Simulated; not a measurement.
# Y2ZrF3: from a guess to a relaxed structure, part 3 of 4

The task: take a trial cell of Y2ZrF3 to zero force and stress.

DFT PBE, scalar-relativistic, plane waves, PAW. The steps go on from the part before.

### 4 Another rough relaxation

The end of the coarse run is made exact in the group found at a tolerance of 0.06 Å and reduced to its primitive cell.

Input file input.yaml:

```yaml
crystal:
  lattice:
    - [5.7604901118, 0.0, 0.0]
    - [-2.8802450559, 4.9887307751, 0.0]
    - [0.0, 0.0, 3.7056156799]
  atoms:
    - { symbol: "Y", position: [0.3333333333, 0.6666666667, 0.0] }
    - { symbol: "Y", position: [0.6666666667, 0.3333333333, 0.0] }
    - { symbol: Zr, position: [0.0, 0.0, 0.0] }
    - { symbol: F, position: [0.5, 0.0, 0.5] }
    - { symbol: F, position: [0.0, 0.5, 0.5] }
    - { symbol: F, position: [0.5, 0.5, 0.5] }
basis:
  ecutwfc: 420
kpoints:
  mp_grid: { grid: [3, 3, 6] }
hamiltonian:
  xc: pbe
scf:
  occupations: { method: gaussian, width: 0.1 }
  lower_state_search: "off"
output:
  forces: true
  stress: true
  eigenvalues: true
relax:
  adjacent_minimum: "off"
  f_tol: 0.04
  max_steps: 70
  cell: { stress_tol: 0.4 }
```

Launch:

```sh
$ dft run input.yaml --threads 1 --pin off --max-ram 2560MiB --backend cpu --events-out ev --progress --plain --runs-dir out
```

What it wrote:

```text
Warning: RAYON_NUM_THREADS=1 ignored (pool sized by the plan → 1); use --threads N
Engine: dft, aarch64-unknown-linux-gnu
Pseudopotentials: kind: paw
Pseudopotential: Y, paw, valence charge 11, recommended cutoff 420 eV (normal), Y.paw
Pseudopotential: Zr, paw, valence charge 12, recommended cutoff 420 eV (normal), Zr.paw
Pseudopotential: F, paw, valence charge 7, recommended cutoff 420 eV (normal), F.paw
Functional definition: PBE
  parameter kappa = 0.804
  parameter beta = 0.06672455060314922
  exchange = pbe_x(kappa = kappa, mu = beta*pi^2/3)
  correlation = pbe_c(beta = beta)
Crystal: 6 atoms, lattice volume = 106.490 Å³
Basis set: ecut = 420 eV, 2113 PW (Γ), exchange–correlation on 80×80×50 points (8 copies of the dense FFT grid, shifted against one another)
Bands: 34, of which v1, the nominal top of the filled ones, is band 28 counted from 1 (27 counted from 0)
Symmetry: 24 space group operations
Space group: P6/mmm (ITA 191), of the structure as read, at distance tolerance 4.7e-5 Å
k-points: 12 of 54
Non-local potential: Y, projectors of the file, l = 0: 3, l = 1: 2, l = 2: 2, l = 3: 1
Non-local potential: Zr, projectors of the file, l = 0: 3, l = 1: 2, l = 2: 2, l = 3: 2
Non-local potential: F, projectors of the file, l = 0: 2, l = 1: 2, l = 2: 1
PAW form: soft (Blöchl's): semilocal exchange-correlation on the pseudo side does not see the compensation charge
PAW one-centre angular grid: Y, 590 points (default); XC on 64 Gauss nodes
PAW one-centre angular grid: Zr, 590 points (default); XC on 64 Gauss nodes
PAW one-centre angular grid: F, 110 points (default); XC on 64 Gauss nodes
Initial density: superposition of atomic densities (neutral atoms: chi_scale 0, normalization atom), corrected by the library's trained network
Initial wavefunctions: pseudopotential atomic-orbital guess
Functional: x = pbe(κ = 0.804, μ = 0.2195149727645171), c = pbe(β = 0.06672455060314922)
SCF iter   1: F=—  HF=-14309.153787 eV  |F-HF|=—  |Δ(HF+E_count)|=         —  Δρ=9.85e-3  dr2=6.20e-2  ethr=1.77e-3  ⟨swp⟩=4.6  Hψ=1635  notcnv=0
preconditioner: auto → Kerker (q_TF=auto, 2.444 Å⁻¹)  [metal: Δε(μ)=0.015 eV  Ē_g=6.960 eV  σ=0.100 eV  W_gap=0.09  n_scr=26 (ndim 8)  ℏωp=18.0 eV  f_vac=0.000  D(μ)=8.41/eV (n_scr^D=112)]
SCF iter   2: F=—  HF=-14309.144026 eV  |F-HF|=—  |Δ(HF+E_count)|=   9.76e-3  Δρ=4.94e-3  dr2=2.11e-2  ethr=1.13e-4  ⟨swp⟩=1.1  Hψ=505  notcnv=0
SCF iter   3: F=—  HF=-14309.142270 eV  |F-HF|=—  |Δ(HF+E_count)|=   1.76e-3  Δρ=1.36e-3  dr2=2.80e-3  ethr=3.84e-5  ⟨swp⟩=2.3  Hψ=557  notcnv=0
SCF iter   4: F=—  HF=-14309.142336 eV  |F-HF|=—  |Δ(HF+E_count)|=   6.63e-5  Δρ=6.10e-4  dr2=3.82e-4  ethr=5.09e-6  ⟨swp⟩=2.0  Hψ=538  notcnv=0
SCF iter   5: F=—  HF=-14309.142376 eV  |F-HF|=—  |Δ(HF+E_count)|=   4.04e-5  Δρ=1.48e-4  dr2=3.06e-5  ethr=6.94e-7  ⟨swp⟩=2.0  Hψ=536  notcnv=0
SCF iter   6: F=—  HF=-14309.142194 eV  |F-HF|=—  |Δ(HF+E_count)|=   1.83e-4  Δρ=4.21e-5  dr2=2.92e-6  ethr=5.57e-8  ⟨swp⟩=2.2  Hψ=607  notcnv=0
SCF iter   7: F=-14309.142194 eV  HF=-14309.142194 eV  |F-HF|=2.95e-8  |Δ(HF+E_count)|=   4.61e-7  Δρ=1.04e-5  dr2=9.90e-8  ethr=1.82e-10  ⟨swp⟩=7.5  Hψ=1904  notcnv=0
SCF 1 converged in 7 iterations: F = -14309.142194 eV  dr2 = 9.90e-8
relax step   1: F+E_penalty+E_count = -14309.14219405 eV  Δ(F+E_penalty+E_count) = +0.000e0 eV  max|allowed force component| = 6.553e-18 eV/Å  Δτ_max = 0.0000 Å  P = -0.221 GPa  Ω = 106.490 Å³  (7 SCF iters, dr2 threshold 1.00e-7 eV, accepted)
Crystal: 6 atoms, lattice volume = 106.422 Å³
Basis set: ecut = 420 eV, 2089 PW (Γ), exchange–correlation on 80×80×50 points (8 copies of the dense FFT grid, shifted against one another)
Initial density: handed on by an earlier stage of this run
Initial wavefunctions: those handed on with the density
iter 1 solved again at ethr=3.06e-5 eV; its pass at ethr=3.10e-3 eV (dr2=1.68e-2 eV) is discarded
SCF iter   1: F=—  HF=-14309.145072 eV  |F-HF|=—  |Δ(HF+E_count)|=         —  Δρ=2.43e-3  dr2=1.65e-2  ethr=3.06e-5  ⟨swp⟩=1.3  Hψ=1964  notcnv=0
preconditioner: auto → Kerker (q_TF=auto, 2.444 Å⁻¹)  [metal: Δε(μ)=0.052 eV  Ē_g=6.947 eV  σ=0.100 eV  W_gap=0.28  n_scr=26 (ndim 8)  ℏωp=18.0 eV  f_vac=0.000  D(μ)=10.46/eV (n_scr^D=136)]
SCF iter   2: F=—  HF=-14309.143387 eV  |F-HF|=—  |Δ(HF+E_count)|=   1.68e-3  Δρ=1.25e-3  dr2=4.90e-3  ethr=3.00e-5  ⟨swp⟩=1.0  Hψ=408  notcnv=0
SCF iter   3: F=—  HF=-14309.142681 eV  |F-HF|=—  |Δ(HF+E_count)|=   7.07e-4  Δρ=1.91e-4  dr2=7.04e-5  ethr=8.91e-6  ⟨swp⟩=2.0  Hψ=436  notcnv=0
SCF iter   4: F=—  HF=-14309.142530 eV  |F-HF|=—  |Δ(HF+E_count)|=   1.51e-4  Δρ=6.24e-5  dr2=6.37e-6  ethr=1.28e-7  ⟨swp⟩=1.9  Hψ=608  notcnv=0
iter 5 did not close the SCF: its close was put off for the readings that it lacked (scf_convergence_deferred on its scf_iter line)
SCF iter   5: F=-14309.142529 eV  HF=-14309.142529 eV  |F-HF|=5.28e-8  |Δ(HF+E_count)|=   4.56e-7  Δρ=2.32e-5  dr2=4.58e-7  ethr=1.16e-8  ⟨swp⟩=2.2  Hψ=696  notcnv=0
SCF iter   6: F=-14309.142529 eV  HF=-14309.142530 eV  |F-HF|=7.85e-8  |Δ(HF+E_count)|=   6.60e-8  Δρ=1.34e-5  dr2=1.21e-7  ethr=8.33e-10  ⟨swp⟩=2.2  Hψ=1498  notcnv=0
SCF 2 converged in 6 iterations: F = -14309.142529 eV  dr2 = 1.21e-7
relax step   2: F+E_penalty+E_count = -14309.14252944 eV  Δ(F+E_penalty+E_count) = -3.354e-4 eV  max|allowed force component| = 9.059e-18 eV/Å  Δτ_max = 0.0000 Å  P = -0.030 GPa  Ω = 106.422 Å³  energy of the carried Pulay correction = +9.626e-5 eV  (6 SCF iters, dr2 threshold 6.00e-7 eV, accepted)
Crystal: 6 atoms, lattice volume = 106.314 Å³
Basis set: ecut = 420 eV, 2101 PW (Γ), exchange–correlation on 80×80×50 points (8 copies of the dense FFT grid, shifted against one another)
iter 1 solved again at ethr=5.52e-6 eV; its pass at ethr=3.10e-3 eV (dr2=3.04e-3 eV) is discarded
SCF iter   1: F=—  HF=-14309.145067 eV  |F-HF|=—  |Δ(HF+E_count)|=         —  Δρ=1.17e-3  dr2=3.30e-3  ethr=5.52e-6  ⟨swp⟩=2.1  Hψ=1944  notcnv=0
preconditioner: auto → Kerker (q_TF=auto, 2.444 Å⁻¹)  [metal: Δε(μ)=0.052 eV  Ē_g=6.937 eV  σ=0.100 eV  W_gap=0.29  n_scr=26 (ndim 8)  ℏωp=18.0 eV  f_vac=0.000  D(μ)=9.43/eV (n_scr^D=112)]
SCF iter   2: F=—  HF=-14309.144695 eV  |F-HF|=—  |Δ(HF+E_count)|=   3.73e-4  Δρ=5.84e-4  dr2=9.17e-4  ethr=5.52e-6  ⟨swp⟩=1.1  Hψ=409  notcnv=0
SCF iter   3: F=—  HF=-14309.144541 eV  |F-HF|=—  |Δ(HF+E_count)|=   1.54e-4  Δρ=1.60e-4  dr2=3.22e-5  ethr=1.67e-6  ⟨swp⟩=1.8  Hψ=424  notcnv=0
SCF iter   4: F=—  HF=-14309.144378 eV  |F-HF|=—  |Δ(HF+E_count)|=   1.62e-4  Δρ=8.63e-5  dr2=7.68e-6  ethr=5.86e-8  ⟨swp⟩=2.0  Hψ=647  notcnv=0
SCF iter   5: F=—  HF=-14309.144376 eV  |F-HF|=—  |Δ(HF+E_count)|=   1.66e-6  Δρ=2.60e-5  dr2=7.42e-7  ethr=1.40e-8  ⟨swp⟩=2.0  Hψ=539  notcnv=0
SCF iter   6: F=-14309.144377 eV  HF=-14309.144377 eV  |F-HF|=3.78e-10  |Δ(HF+E_count)|=   1.56e-7  Δρ=6.58e-6  dr2=3.00e-8  ethr=1.09e-9  ⟨swp⟩=5.0  Hψ=1496  notcnv=0
SCF 3 converged in 6 iterations: F = -14309.144377 eV  dr2 = 3.00e-8
relax step   3: F+E_penalty+E_count = -14309.14437661 eV  Δ(F+E_penalty+E_count) = -1.847e-3 eV  max|allowed force component| = 3.701e-17 eV/Å  Δτ_max = 0.0000 Å  P = -0.035 GPa  Ω = 106.314 Å³  energy of the carried Pulay correction = +3.463e-4 eV  (6 SCF iters, dr2 threshold 6.00e-7 eV, accepted)
Initial wavefunctions: pseudopotential atomic-orbital guess (no wavefunctions were taken with the density)
iter 1 solved again at ethr=9.63e-9 eV; its pass at ethr=3.10e-3 eV (dr2=5.30e-6 eV) is discarded
SCF iter   1: F=—  HF=-14309.144311 eV  |F-HF|=—  |Δ(HF+E_count)|=         —  Δρ=3.21e-5  dr2=1.61e-7  ethr=9.63e-9  ⟨swp⟩=3.3  Hψ=2924  notcnv=0
preconditioner: auto → Kerker (q_TF=auto, 2.444 Å⁻¹)  [metal: Δε(μ)=0.053 eV  Ē_g=6.939 eV  σ=0.100 eV  W_gap=0.29  n_scr=26 (ndim 8)  ℏωp=18.0 eV  f_vac=0.000  D(μ)=9.63/eV (n_scr^D=124)]
SCF iter   2: F=—  HF=-14309.144154 eV  |F-HF|=—  |Δ(HF+E_count)|=   1.56e-4  Δρ=1.64e-5  dr2=4.14e-8  ethr=2.93e-10  ⟨swp⟩=2.9  Hψ=803  notcnv=0
iter 3 did not close the SCF: its close was put off for the readings that it lacked (scf_convergence_deferred on its scf_iter line)
SCF iter   3: F=-14309.144155 eV  HF=-14309.144155 eV  |F-HF|=2.24e-9  |Δ(HF+E_count)|=   2.95e-7  Δρ=2.09e-6  dr2=3.09e-9  ethr=7.53e-11  ⟨swp⟩=2.0  Hψ=640  notcnv=0
iter 4 did not close the SCF: its close was put off for the readings that it lacked (scf_convergence_deferred on its scf_iter line)
SCF iter   4: F=-14309.144155 eV  HF=-14309.144155 eV  |F-HF|=7.28e-12  |Δ(HF+E_count)|=   3.01e-9  Δρ=6.99e-7  dr2=7.53e-10  ethr=5.62e-12  ⟨swp⟩=2.0  Hψ=535  notcnv=0
iter 5 did not close the SCF: its close was put off for the readings that it lacked (scf_convergence_deferred on its scf_iter line)
SCF iter   5: F=-14309.144155 eV  HF=-14309.144155 eV  |F-HF|=2.55e-11  |Δ(HF+E_count)|=  2.02e-10  Δρ=1.77e-7  dr2=4.48e-11  ethr=1.37e-12  ⟨swp⟩=2.1  Hψ=528  notcnv=0
SCF iter   6: F=-14309.144155 eV  HF=-14309.144155 eV  |F-HF|=1.82e-12  |Δ(HF+E_count)|=  3.64e-12  Δρ=5.73e-8  dr2=3.92e-12  ethr=1.00e-12  ⟨swp⟩=2.1  Hψ=922  notcnv=0
SCF 4 converged in 6 iterations: F = -14309.144155 eV  dr2 = 3.92e-12
relax step   4: F+E_penalty+E_count = -14309.14415470 eV  Δ(F+E_penalty+E_count) = +2.219e-4 eV  max|allowed force component| = 3.103e-17 eV/Å  Δτ_max = 0.0000 Å  P = -0.041 GPa  Ω = 106.314 Å³  stress off target by 5.59e-2 GPa  SCF on the basis re-selected at this cell (its energy is not comparable with the rows above)  (6 SCF iters)
basis re-selected at this cell: Δ(F+E_penalty+E_count) = +2.219e-4 eV, ΔP = -0.006 GPa vs the last step (what re-selecting the basis moved, of the pressure what is left beyond the Pulay correction that the steps carried, after the strain that the cell walked since its last selection, with what the two solves' SCF thresholds leave and, on support functions, any second-order correction that the steps lacked; it is no measure of the basis error at this ecutwfc). This SCF's stress stands 5.59e-2 GPa from its target on what of the cell is left free (relax.cell.stress_tol is 4.00e-1 GPa) and its largest allowed force component is 3.10e-17 eV/Å (relax.f_tol is 4.00e-2 eV/Å): within both
SCF converged after 6 iterations
Free energy (F): -14309.144155 eV
Harris-Foulkes:  -14309.144155 eV  (|F-HF|=1.82e-12)
Internal energy: -14309.096021 eV  (E = F + TS)
E sigma→0 (E₀):  -14309.120088 eV
Entropy (-TS):   -0.048134 eV (-8.022 meV/atom)
Fermi energy:    11.417998 eV
--- Per-component energies (eV) ---
  E_band       = -388.053962
  E_kinetic    = 1564.360477
  E_local      = -3511.962023  (includes V_loc(G=0)·N_el)
  E_nonlocal   = 403.537758
  E_hartree    = 1218.654917
  E_xc         = -747.786080
  E_vxc        = -896.073475  (∫ρ·V_xc dr)
  E_paw        = -9206.472577  (= ΣΔE_a)
  E_vpaw       = -385.232753  (= ΣTr[D̂ρ^β])
  E_aug_tail   = 0.006237  (compensation charges beyond the density's cutoff)
  E_ewald      = -4029.434730
  E_smearing   = -0.048134  (= −TS)
  E_closure    = 0.000000  (closes the sum)
  Σ components = -14309.144155   (vs F -14309.144155, Δ=0.00e0)
--- Forces (eV/Å), atoms counted from 1 ---
  atom   1  Y      0.00000000    -0.00000000     0.00000000
  atom   2  Y      0.00000000     0.00000000     0.00000000
  atom   3  Zr    -0.00000000     0.00000000     0.00000000
  atom   4  F      0.00000000    -0.00000000     0.00000000
  atom   5  F      0.00000000    -0.00000000     0.00000000
  atom   6  F      0.00000000     0.00000000     0.00000000
  max |Σ_I F_I| component: 4.63e-18 eV/Å
--- Stress (GPa, compression-positive) ---
       -0.033069       0.000000       0.000000
        0.000000      -0.033069       0.000000
        0.000000       0.000000      -0.055937
  P = ⅓ Tr σ = -0.0407 GPa (-0.407 kbar)
--- Band table (eV; the first three rows and the last of 12) ---
  k-point 0: bands = ["-37.7321", "-32.1664", "-32.0786", "-15.8953", "-15.7275", "-15.7275", "-14.6915", "-14.6915", "-14.5756", "-12.2301", "-12.0809", "-11.9226", "-11.9226", "-11.8206", "-11.8206", "2.2762", "3.4573", "3.4573", "3.7296", "3.7296", "4.0699", "4.6448", "4.6448", "4.9659", "7.8786", "10.2274", "11.6750", "11.6750", "12.2329", "12.2329", "12.5367", "12.6429", "12.6429", "12.9090"]
  k-point 1: bands = ["-37.7301", "-32.1603", "-32.0742", "-15.9297", "-15.7241", "-15.7241", "-14.7766", "-14.6158", "-14.6158", "-12.1600", "-12.0035", "-11.9352", "-11.9352", "-11.9124", "-11.9124", "2.5359", "3.5350", "3.5350", "3.6463", "3.6463", "3.7360", "4.6246", "4.6246", "4.9793", "8.3328", "10.6315", "11.7617", "11.7617", "12.1090", "12.1090", "12.4696", "12.4696", "13.0823", "13.0823"]
  k-point 2: bands = ["-37.7262", "-32.1482", "-32.0653", "-15.9991", "-15.7173", "-15.7173", "-15.1023", "-14.4433", "-14.4433", "-12.3135", "-12.1843", "-12.1843", "-11.8916", "-11.8916", "-11.6241", "3.0698", "3.1803", "3.4567", "3.4567", "3.6928", "3.6928", "4.6247", "4.6247", "5.0061", "9.2127", "11.7056", "11.8591", "11.8591", "11.9826", "11.9826", "12.1098", "12.1098", "13.3952", "13.3952"]
  k-point 11: bands = ["-37.7241", "-32.1019", "-32.1019", "-16.0235", "-15.7118", "-15.7118", "-14.8736", "-14.8736", "-14.3417", "-12.3713", "-12.0995", "-12.0995", "-11.8459", "-11.8459", "-11.8434", "3.3944", "3.3944", "3.5602", "3.5602", "3.7670", "3.9115", "4.0113", "4.5707", "4.5707", "9.7807", "10.7504", "10.7504", "11.3530", "11.3530", "12.7913", "12.9488", "12.9488", "14.1248", "14.8913"]
--- Relaxed structure (3 steps of the walk, 3 accepted, 1 SCFs on fresh bases) ---
  F+E_penalty+E_count = -14309.14415470 eV   max|allowed force component| = 3.103e-17 eV/Å   (the final SCF, on the basis selected at the relaxed cell)
  cell:  # Å, volume = 106.3139 Å³
    - [5.771221992183581, 0.0, 0.0]
    - [-2.8856109960917906, 4.998024856110419, 0.0]
    - [0.0, 0.0, 3.685732127434188]
  atoms:
    - { symbol: Y, position: [0.3333333333333333, 0.6666666666666667, 0.0] }
    - { symbol: Y, position: [0.6666666666666667, 0.3333333333333333, 0.0] }
    - { symbol: Zr, position: [-1.4449195981656083e-37, -3.3025892885245936e-35, 0.0] }
    - { symbol: F, position: [0.49999999999999994, 3.1216254918931074e-35, 0.4999999999999999] }
    - { symbol: F, position: [2.7755575615628914e-17, 0.5, 0.4999999999999999] }
    - { symbol: F, position: [0.5, 0.5, 0.4999999999999999] }
```

Wall time 13 s (1 thread of Arm Neoverse V1, shared host); peak memory 0.38 GiB.

The steps of the relaxation:

```csv
step,energy from step 1 (eV/cell),largest force component (eV/Å),pressure (GPa),volume (Å³)
1,0.0000,0.0000,-0.22,106.49
2,-0.0003,0.0000,-0.03,106.42
3,-0.0022,0.0000,-0.03,106.31
4,-0.0020,0.0000,-0.04,106.31
```

Step 1 is the start. Step 4 repeats the geometry before it on a plane-wave basis chosen anew for that cell, so its energy need not be comparable with the rows above.

|  | before | after | change |
| --- | --- | --- | --- |
| a (Å) | 5.760 | 5.771 | +0.2 % |
| b (Å) | 5.760 | 5.771 | +0.2 % |
| c (Å) | 3.706 | 3.686 | -0.5 % |
| volume (Å³/atom) | 17.75 | 17.72 | -0.2 % |
| shortest distance (Å) | 2.490 | 2.484 | -0.2 % |
| space group (0.01 Å) | P6/mmm | P6/mmm | same |

Forces and stress were held to the start's 24 operations: a distortion of lower symmetry was not tested.

### 5 Spin check on a coarse mesh

Input file input.yaml:

```yaml
crystal:
  lattice:
    - [5.7712219922, 0.0, 0.0]
    - [-2.8856109961, 4.9980248561, 0.0]
    - [0.0, 0.0, 3.6857321274]
  atoms:
    - { symbol: "Y", position: [0.3333333333, 0.6666666667, 0.0] }
    - { symbol: "Y", position: [0.6666666667, 0.3333333333, 0.0] }
    - { symbol: Zr, position: [0.0, 0.0, 0.0], spin: 1.0 }
    - { symbol: F, position: [0.5, 0.0, 0.5] }
    - { symbol: F, position: [0.0, 0.5, 0.5] }
    - { symbol: F, position: [0.5, 0.5, 0.5] }
basis:
  ecutwfc: 420
kpoints:
  mp_grid: { grid: [3, 3, 6] }
hamiltonian:
  xc: pbe
scf:
  occupations: { method: gaussian, width: 0.1 }
  lower_state_search: "off"
output:
  forces: true
  stress: true
  eigenvalues: true
  populations: true
magnetization:
  spin_polarized: true
```

Launch:

```sh
$ dft run input.yaml --threads 1 --pin off --max-ram 2560MiB --backend cpu --events-out ev --progress --plain --runs-dir out
```

What it wrote (excerpt; [...] marks lines left out):

```text
[...]
SCF converged after 16 iterations
Magnetization: 1.7720 μB (28.3860 up, 26.6140 down)
Absolute magnetization: 1.7927 μB (∫|ρ↑−ρ↓|, with the PAW one-centre terms)
Spin contamination: 0.0208 ħ² per cell (⟨S²⟩ above its minimum at these occupations)
[...]
        0.000000       1.525146       0.000000
        0.000000       0.000000      -1.630643
  P = ⅓ Tr σ = 0.4732 GPa (4.732 kbar)
--- Band table (eV; the first three rows and the last of 24) ---
[...]
--- Löwdin populations: 6 sites ---
  site symbol       q [e]    m [muB]
     0      Y     10.3224     0.1599
     1      Y     10.3224     0.1599
     2     Zr     11.8600     1.3739
     3      F      7.4470     0.0146
     4      F      7.4470     0.0146
     5      F      7.4470     0.0146
  spilling = 0.002803 (of n_electrons = 55.000000)
```

Wall time 12 s (1 thread of Arm Neoverse V1, shared host); peak memory 0.41 GiB.

Site by site:

```tsv
atom	moment in the atom's sphere (μB)	Löwdin electrons
Y1	0.04	10.32
Y2	0.04	10.32
Zr3	0.98	11.86
F4	0.02	7.45
F5	0.02	7.45
F6	0.02	7.45
```

The Löwdin counts miss 0.15 of the 55 electrons, which the atomic orbitals do not span, so they are no charges.

The same cell is solved with trial moments on Zr. The largest site moment that stays is 0.98 μB and the cell's total 1.77 μB. The workflow keeps spin only above 0.25 μB on a site, so spin is kept from here on.

(Continued in part 4 of 4.)
